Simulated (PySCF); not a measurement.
# C2H9NSi2: core binding energies at several levels of theory, part 3 of 4

PySCF 2.14.0. Atoms count from 0. Earlier steps stand in the parts before.

## 8. Core holes by ΔSCF: SCAN, X2C

The job: settings as JSON, then the geometry in Å.

```
{"job": {"kind": "xps", "basis": "pcX-1"}, "charge": 0, "multiplicity": 1}
Si    -2.019199    -0.384397     0.094337
C     -0.600106     0.107595    -1.069403
C      0.235802     1.197782    -0.474053
N      1.267413     1.088123     0.249483
Si     2.152321    -0.294628     0.834668
H     -2.863721     0.807141     0.407199
H     -2.861940    -1.428002    -0.562331
H     -1.447594    -0.926557     1.362829
H     -1.049591     0.438806    -2.019716
H     -0.006624    -0.801237    -1.260066
H     -0.144067     2.220725    -0.679871
H      2.027615    -0.303964     2.321418
H      1.711632    -1.638910     0.322544
H      3.583371    -0.105439     0.459725
```

Level: delta-SCF UKS SCAN, pcX-1 on the ionised atom, pcseg-1 elsewhere, spin-free X2C.

What it wrote:

```text
ground state, core basis on atom 0 (Si), 145 functions
  cycle   1  E = -716.41107986  |g| = 5.00e-01
  cycle   2  E = -716.24545287  |g| = 9.28e-01
  cycle   3  E = -716.46306608  |g| = 1.98e-01
  cycle   4  E = -716.47234239  |g| = 5.13e-02
  cycle   5  E = -716.47310166  |g| = 1.33e-02
  cycle   6  E = -716.47314817  |g| = 5.49e-03
  cycle   7  E = -716.47315620  |g| = 1.67e-03
  cycle   8  E = -716.47315804  |g| = 3.59e-04
  E(ground) = -716.50203258 Eh
hole in Si 1s of atom 0
  cycle   1  E = -647.53636268  |g| = 4.35e+00
  cycle   2  E = -646.31384172  |g| = 2.44e+00
  cycle   3  E = -645.20730035  |g| = 2.17e+00
  cycle   4  E = -648.49239244  |g| = 4.04e-01
  cycle   5  E = -648.52436244  |g| = 3.62e-01
  cycle   6  E = -648.58812077  |g| = 1.26e-01
  cycle   7  E = -648.59539911  |g| = 3.32e-02
  cycle   8  E = -648.59594122  |g| = 8.76e-03
  cycle   9  E = -648.59598085  |g| = 3.56e-03
  cycle  10  E = -648.59598799  |g| = 8.81e-04
  cycle  11  E = -648.59598849  |g| = 2.95e-04
  E(ion) = -648.63310936 Eh   <S^2> = 0.7524   hole on atom = 1.000   binding energy = 1846.807 eV
hole in Si 2p of atom 0
  cycle   1  E = -712.19229798  |g| = 1.23e+00
  cycle   2  E = -711.07914157  |g| = 1.55e+00
  cycle   3  E = -712.04691050  |g| = 9.35e-01
  cycle   4  E = -712.49649860  |g| = 1.71e-01
  cycle   5  E = -712.50254989  |g| = 1.61e-01
  cycle   6  E = -712.51527291  |g| = 4.45e-02
  cycle   7  E = -712.51643048  |g| = 8.31e-03
  cycle   8  E = -712.51647238  |g| = 1.84e-03
  cycle   9  E = -712.51647437  |g| = 7.34e-04
  cycle  10  E = -712.51647597  |g| = 4.92e-04
  E(ion) = -712.55665326 Eh   <S^2> = 0.7524   hole on atom = 1.002   binding energy = 107.359 eV
  2p3/2 = 107.145 eV   2p1/2 = 107.765 eV
ground state, core basis on atom 1 (C), 133 functions
  cycle   1  E = -716.37562816  |g| = 4.51e-02
  cycle   2  E = -716.37551586  |g| = 4.81e-02
  cycle   3  E = -716.37615702  |g| = 7.76e-03
  cycle   4  E = -716.37617226  |g| = 2.79e-03
  cycle   5  E = -716.37617415  |g| = 9.07e-04
  cycle   6  E = -716.37617529  |g| = 3.91e-04
  E(ground) = -716.44710349 Eh
hole in C 1s of atom 1
  cycle   1  E = -705.11903067  |g| = 1.51e+00
  cycle   2  E = -703.90825409  |g| = 2.12e+00
  cycle   3  E = -705.47830442  |g| = 6.66e-01
  cycle   4  E = -705.54300820  |g| = 5.59e-01
  cycle   5  E = -705.69441504  |g| = 6.35e-02
  cycle   6  E = -705.69611018  |g| = 1.21e-02
  cycle   7  E = -705.69616475  |g| = 7.52e-03
  cycle   8  E = -705.69620016  |g| = 1.95e-03
  cycle   9  E = -705.69620436  |g| = 7.50e-04
  cycle  10  E = -705.69620505  |g| = 3.41e-04
  E(ion) = -705.76536922 Eh   <S^2> = 0.7677   hole on atom = 1.000   binding energy = 290.665 eV
ground state, core basis on atom 2 (C), 133 functions
  cycle   1  E = -716.37606134  |g| = 4.65e-02
  cycle   2  E = -716.37537051  |g| = 6.98e-02
  cycle   3  E = -716.37648084  |g| = 1.50e-02
  cycle   4  E = -716.37652325  |g| = 6.87e-03
  cycle   5  E = -716.37653677  |g| = 8.08e-04
  cycle   6  E = -716.37653469  |g| = 2.44e-04
  E(ground) = -716.44710614 Eh
hole in C 1s of atom 2
  cycle   1  E = -705.06614949  |g| = 1.51e+00
  cycle   2  E = -703.09490295  |g| = 2.26e+00
  cycle   3  E = -705.43601316  |g| = 5.79e-01
  cycle   4  E = -705.55533265  |g| = 4.20e-01
  cycle   5  E = -705.60180569  |g| = 2.83e-01
  cycle   6  E = -705.64175125  |g| = 4.20e-02
  cycle   7  E = -705.64279725  |g| = 1.70e-02
  cycle   8  E = -705.64309408  |g| = 7.58e-03
  cycle   9  E = -705.64327979  |g| = 5.53e-03
  cycle  10  E = -705.64341470  |g| = 3.08e-03
  cycle  11  E = -705.64344657  |g| = 1.50e-03
  cycle  12  E = -705.64345254  |g| = 5.36e-04
  cycle  13  E = -705.64345455  |g| = 2.03e-04
  E(ion) = -705.71250486 Eh   <S^2> = 0.8493   hole on atom = 1.000   binding energy = 292.103 eV
ground state, core basis on atom 3 (N), 133 functions
  cycle   1  E = -716.37658718  |g| = 6.62e-02
  cycle   2  E = -716.37235266  |g| = 1.50e-01
  cycle   3  E = -716.37743561  |g| = 1.26e-02
  cycle   4  E = -716.37747082  |g| = 5.71e-03
  cycle   5  E = -716.37747913  |g| = 9.89e-04
  cycle   6  E = -716.37747945  |g| = 2.30e-04
  E(ground) = -716.44665953 Eh
hole in N 1s of atom 3
  cycle   1  E = -700.81376790  |g| = 1.86e+00
  cycle   2  E = -699.61345335  |g| = 2.28e+00
  cycle   3  E = -701.38068339  |g| = 5.51e-01
  cycle   4  E = -701.46165869  |g| = 3.53e-01
  cycle   5  E = -701.53397150  |g| = 9.79e-02
  cycle   6  E = -701.53818300  |g| = 2.58e-02
  cycle   7  E = -701.53846425  |g| = 1.06e-02
  cycle   8  E = -701.53853037  |g| = 2.47e-03
  cycle   9  E = -701.53853542  |g| = 1.07e-03
  cycle  10  E = -701.53853782  |g| = 3.63e-04
  E(ion) = -701.60670499 Eh   <S^2> = 0.7741   hole on atom = 1.000   binding energy = 403.816 eV
ground state, core basis on atom 4 (Si), 145 functions
  cycle   1  E = -716.47404893  |g| = 1.85e-01
  cycle   2  E = -716.47233092  |g| = 9.90e-02
  cycle   3  E = -716.46947117  |g| = 1.45e-01
  cycle   4  E = -716.47451394  |g| = 1.10e-02
  cycle   5  E = -716.47453349  |g| = 4.38e-03
  cycle   6  E = -716.47453889  |g| = 3.15e-04
  E(ground) = -716.50345078 Eh
hole in Si 1s of atom 4
  cycle   1  E = -647.54491320  |g| = 4.35e+00
  cycle   2  E = -647.65489065  |g| = 2.09e+00
  cycle   3  E = -648.20079938  |g| = 8.00e-01
  cycle   4  E = -648.51765594  |g| = 3.75e-01
  cycle   5  E = -648.58443782  |g| = 1.75e-01
  cycle   6  E = -648.59669377  |g| = 7.39e-02
  cycle   7  E = -648.59914539  |g| = 2.23e-02
  cycle   8  E = -648.59945102  |g| = 3.81e-03
  cycle   9  E = -648.59945913  |g| = 1.44e-03
  cycle  10  E = -648.59946042  |g| = 4.34e-04
  E(ion) = -648.63657946 Eh   <S^2> = 0.7523   hole on atom = 1.000   binding energy = 1846.752 eV
hole in Si 2p of atom 4
  cycle   1  E = -712.20168531  |g| = 1.23e+00
  cycle   2  E = -712.05867707  |g| = 1.08e+00
  cycle   3  E = -712.45763380  |g| = 3.18e-01
  cycle   4  E = -712.51320039  |g| = 1.30e-01
  cycle   5  E = -712.52067004  |g| = 6.14e-02
  cycle   6  E = -712.52208567  |g| = 2.94e-02
  cycle   7  E = -712.52253366  |g| = 3.80e-03
  cycle   8  E = -712.52254050  |g| = 1.48e-03
  cycle   9  E = -712.52254213  |g| = 5.22e-04
  cycle  10  E = -712.52254230  |g| = 1.31e-04
  E(ion) = -712.56283553 Eh   <S^2> = 0.7518   hole on atom = 1.002   binding energy = 107.230 eV
  2p3/2 = 107.000 eV   2p1/2 = 107.621 eV
```

It took 42 s on 1 thread of Arm Neoverse V2, shared host; peak memory 0.45 GiB.

Binding energies by hole, beside the orbital energy of the ground state; the difference holds orbital relaxation and, for a density functional, its self-interaction error:

| hole | stands for | environment | ΔSCF (eV; 2p as the shell's mean) | −ε (eV) | ⟨S²⟩ |
| --- | --- | --- | --- | --- | --- |
| Si1s on Si0 | Si0 | silicon bonded to C, 3 H | 1846.81 | 1793.7 | 0.752 |
| Si2p on Si0 | Si0 | silicon bonded to C, 3 H | 107.35 | 96.6 | 0.752 |
| C1s on C1 | C1 | sp3 CH2 bonded to Si | 290.66 | 274.0 | 0.768 |
| C1s on C2 | C2 | C=N carbon | 292.10 | 275.4 | 0.849 |
| N1s on N3 | N3 | imine nitrogen | 403.82 | 385.3 | 0.774 |
| Si1s on Si4 | Si4 | silicon bonded to N, 3 H | 1846.75 | 1793.5 | 0.752 |
| Si2p on Si4 | Si4 | silicon bonded to N, 3 H | 107.21 | 96.3 | 0.752 |

With the spin-orbit splitting: Si0 2p3/2 107.14, 2p1/2 107.76 eV; Si4 2p3/2 107.00, 2p1/2 107.62 eV. The table gives each 2p level as the mean over the whole 2p shell (two parts 2p3/2, one part 2p1/2), which differs a little from the single hole in the log.

## 9. X-ray photoelectron lines: SCAN, X2C

The job, as its differences from that of step 8:

```diff
@@ -1,2 +1,2 @@
-{"job": {"kind": "xps", "basis": "pcX-1"}, "charge": 0, "multiplicity": 1}
+{"job": {"kind": "xps", "basis": "def2-TZVP"}, "charge": 0, "multiplicity": 1}
 Si    -2.019199    -0.384397     0.094337
```

Level: delta-SCF UKS SCAN, def2-TZVP on the ionised atom, pcseg-1 elsewhere, spin-free X2C.

What it wrote:

```text
ground state, core basis on atom 0 (Si), 142 functions
  cycle   1  E = -716.35749219  |g| = 5.02e-01
  cycle   2  E = -716.19281699  |g| = 9.27e-01
  cycle   3  E = -716.40938503  |g| = 2.01e-01
  cycle   4  E = -716.41903230  |g| = 4.99e-02
  cycle   5  E = -716.41975980  |g| = 1.39e-02
  cycle   6  E = -716.41980955  |g| = 5.52e-03
  cycle   7  E = -716.41981728  |g| = 1.79e-03
  cycle   8  E = -716.41981899  |g| = 3.45e-04
  E(ground) = -716.44961970 Eh
hole in Si 1s of atom 0
  cycle   1  E = -647.46385660  |g| = 2.95e+00
  cycle   2  E = -645.49554955  |g| = 2.30e+00
  cycle   3  E = -642.36017383  |g| = 2.53e+00
  cycle   4  E = -648.28596280  |g| = 4.28e-01
  cycle   5  E = -648.33994853  |g| = 3.53e-01
  cycle   6  E = -648.39442175  |g| = 1.28e-01
  cycle   7  E = -648.40201096  |g| = 4.62e-02
  cycle   8  E = -648.40316438  |g| = 1.39e-02
  cycle   9  E = -648.40327940  |g| = 3.02e-03
  cycle  10  E = -648.40328306  |g| = 1.18e-03
  cycle  11  E = -648.40328618  |g| = 4.13e-04
  E(ion) = -648.44093083 Eh   <S^2> = 0.7522   hole on atom = 1.000   binding energy = 1850.611 eV
hole in Si 2p of atom 0
  cycle   1  E = -712.13812978  |g| = 1.18e+00
  cycle   2  E = -710.58739691  |g| = 1.61e+00
  cycle   3  E = -711.89150814  |g| = 1.01e+00
  cycle   4  E = -712.43015936  |g| = 1.81e-01
  cycle   5  E = -712.44114810  |g| = 1.76e-01
  cycle   6  E = -712.45585052  |g| = 5.22e-02
  cycle   7  E = -712.45740468  |g| = 1.01e-02
  cycle   8  E = -712.45746337  |g| = 2.48e-03
  cycle   9  E = -712.45746763  |g| = 9.00e-04
  cycle  10  E = -712.45746834  |g| = 4.81e-04
  E(ion) = -712.49986491 Eh   <S^2> = 0.7521   hole on atom = 1.003   binding energy = 107.478 eV
  2p3/2 = 107.271 eV   2p1/2 = 107.881 eV
ground state, core basis on atom 1 (C), 140 functions
  cycle   1  E = -716.39548724  |g| = 2.26e-02
  cycle   2  E = -716.39546232  |g| = 2.44e-02
  cycle   3  E = -716.39560661  |g| = 9.70e-03
  cycle   4  E = -716.39562717  |g| = 3.48e-03
  cycle   5  E = -716.39562770  |g| = 7.96e-04
  cycle   6  E = -716.39563124  |g| = 1.47e-04
  E(ground) = -716.46688148 Eh
hole in C 1s of atom 1
  cycle   1  E = -705.13714477  |g| = 1.48e+00
  cycle   2  E = -703.92507843  |g| = 2.01e+00
  cycle   3  E = -705.45227420  |g| = 7.04e-01
  cycle   4  E = -705.56017139  |g| = 5.36e-01
  cycle   5  E = -705.69900447  |g| = 6.47e-02
  cycle   6  E = -705.70089132  |g| = 1.45e-02
  cycle   7  E = -705.70098649  |g| = 7.22e-03
  cycle   8  E = -705.70101889  |g| = 2.29e-03
  cycle   9  E = -705.70102450  |g| = 8.26e-04
  cycle  10  E = -705.70102193  |g| = 3.80e-04
  E(ion) = -705.77024096 Eh   <S^2> = 0.7668   hole on atom = 1.000   binding energy = 291.070 eV
ground state, core basis on atom 2 (C), 140 functions
  cycle   1  E = -716.39823277  |g| = 1.93e-02
  cycle   2  E = -716.39818298  |g| = 2.32e-02
  cycle   3  E = -716.39831070  |g| = 6.13e-03
  cycle   4  E = -716.39831548  |g| = 4.63e-03
  cycle   5  E = -716.39832031  |g| = 4.45e-04
  E(ground) = -716.46935872 Eh
hole in C 1s of atom 2
  cycle   1  E = -705.08714080  |g| = 1.47e+00
  cycle   2  E = -703.11390228  |g| = 2.14e+00
  cycle   3  E = -705.40518830  |g| = 6.26e-01
  cycle   4  E = -705.58422185  |g| = 3.70e-01
  cycle   5  E = -705.60413113  |g| = 3.02e-01
  cycle   6  E = -705.64949258  |g| = 4.43e-02
  cycle   7  E = -705.65064117  |g| = 1.60e-02
  cycle   8  E = -705.65093298  |g| = 8.18e-03
  cycle   9  E = -705.65111719  |g| = 6.07e-03
  cycle  10  E = -705.65128137  |g| = 3.63e-03
  cycle  11  E = -705.65132967  |g| = 1.72e-03
  cycle  12  E = -705.65133808  |g| = 5.60e-04
  cycle  13  E = -705.65133836  |g| = 2.18e-04
  E(ion) = -705.72043833 Eh   <S^2> = 0.8481   hole on atom = 1.000   binding energy = 292.493 eV
ground state, core basis on atom 3 (N), 140 functions
  cycle   1  E = -716.40891904  |g| = 2.87e-02
  cycle   2  E = -716.40847653  |g| = 5.22e-02
  cycle   3  E = -716.40906210  |g| = 1.17e-02
  cycle   4  E = -716.40909749  |g| = 3.17e-03
  cycle   5  E = -716.40909948  |g| = 8.12e-04
  cycle   6  E = -716.40910088  |g| = 1.74e-04
  E(ground) = -716.47877803 Eh
hole in N 1s of atom 3
  cycle   1  E = -700.84076546  |g| = 1.81e+00
  cycle   2  E = -699.65024053  |g| = 2.11e+00
  cycle   3  E = -701.34708315  |g| = 6.19e-01
  cycle   4  E = -701.49067813  |g| = 3.09e-01
  cycle   5  E = -701.54383284  |g| = 1.14e-01
  cycle   6  E = -701.54989189  |g| = 1.94e-02
  cycle   7  E = -701.55003846  |g| = 1.11e-02
  cycle   8  E = -701.55011029  |g| = 2.64e-03
  cycle   9  E = -701.55011719  |g| = 1.15e-03
  cycle  10  E = -701.55011808  |g| = 3.80e-04
  E(ion) = -701.61836740 Eh   <S^2> = 0.7732   hole on atom = 1.000   binding energy = 404.372 eV
ground state, core basis on atom 4 (Si), 142 functions
  cycle   1  E = -716.42340399  |g| = 4.67e-02
  cycle   2  E = -716.42337193  |g| = 3.72e-02
  cycle   3  E = -716.42353752  |g| = 1.61e-02
  cycle   4  E = -716.42359970  |g| = 4.03e-03
  cycle   5  E = -716.42360571  |g| = 1.12e-03
  cycle   6  E = -716.42360842  |g| = 3.32e-04
  E(ground) = -716.45334521 Eh
hole in Si 1s of atom 4
  cycle   1  E = -647.47571109  |g| = 2.95e+00
  cycle   2  E = -647.46999071  |g| = 1.73e+00
  cycle   3  E = -648.06385531  |g| = 7.13e-01
  cycle   4  E = -648.37030856  |g| = 2.71e-01
  cycle   5  E = -648.39794516  |g| = 1.64e-01
  cycle   6  E = -648.40927175  |g| = 6.02e-02
  cycle   7  E = -648.41116127  |g| = 1.02e-02
  cycle   8  E = -648.41122188  |g| = 3.32e-03
  cycle   9  E = -648.41122673  |g| = 1.38e-03
  cycle  10  E = -648.41122759  |g| = 4.56e-04
  E(ion) = -648.44882271 Eh   <S^2> = 0.7522   hole on atom = 1.000   binding energy = 1850.497 eV
hole in Si 2p of atom 4
  cycle   1  E = -712.15137713  |g| = 1.18e+00
  cycle   2  E = -711.96843083  |g| = 1.04e+00
  cycle   3  E = -712.38668189  |g| = 3.54e-01
  cycle   4  E = -712.46060130  |g| = 1.22e-01
  cycle   5  E = -712.46747725  |g| = 5.50e-02
  cycle   6  E = -712.46852087  |g| = 3.08e-02
  cycle   7  E = -712.46900292  |g| = 3.71e-03
  cycle   8  E = -712.46900944  |g| = 1.46e-03
  cycle   9  E = -712.46901181  |g| = 5.74e-04
  cycle  10  E = -712.46901150  |g| = 1.10e-04
  E(ion) = -712.51089918 Eh   <S^2> = 0.7517   hole on atom = 1.003   binding energy = 107.279 eV
  2p3/2 = 107.058 eV   2p1/2 = 107.669 eV
```

It took 48 s on 1 thread of Arm Neoverse V2, shared host; peak memory 0.48 GiB.

Binding energies by hole, beside the orbital energy of the ground state; the difference holds orbital relaxation and, for a density functional, its self-interaction error:

```
       hole  stands for               environment  ΔSCF (eV; 2p as the shell's mean)  −ε (eV)   ⟨S²⟩
Si1s on Si0         Si0  silicon bonded to C, 3 H                            1850.61   1794.6  0.752
Si2p on Si0         Si0  silicon bonded to C, 3 H                             107.47     96.6  0.752
  C1s on C1          C1      sp3 CH2 bonded to Si                             291.07    274.0  0.767
  C1s on C2          C2                C=N carbon                             292.49    275.4  0.848
  N1s on N3          N3            imine nitrogen                             404.37    385.4  0.773
Si1s on Si4         Si4  silicon bonded to N, 3 H                            1850.50   1794.4  0.752
Si2p on Si4         Si4  silicon bonded to N, 3 H                             107.26     96.3  0.752
```

With the spin-orbit splitting: Si0 2p3/2 107.27, 2p1/2 107.88 eV; Si4 2p3/2 107.06, 2p1/2 107.67 eV. The table gives each 2p level as the mean over the whole 2p shell (two parts 2p3/2, one part 2p1/2), which differs a little from the single hole in the log.

(Part 3 of 4 ends here.)
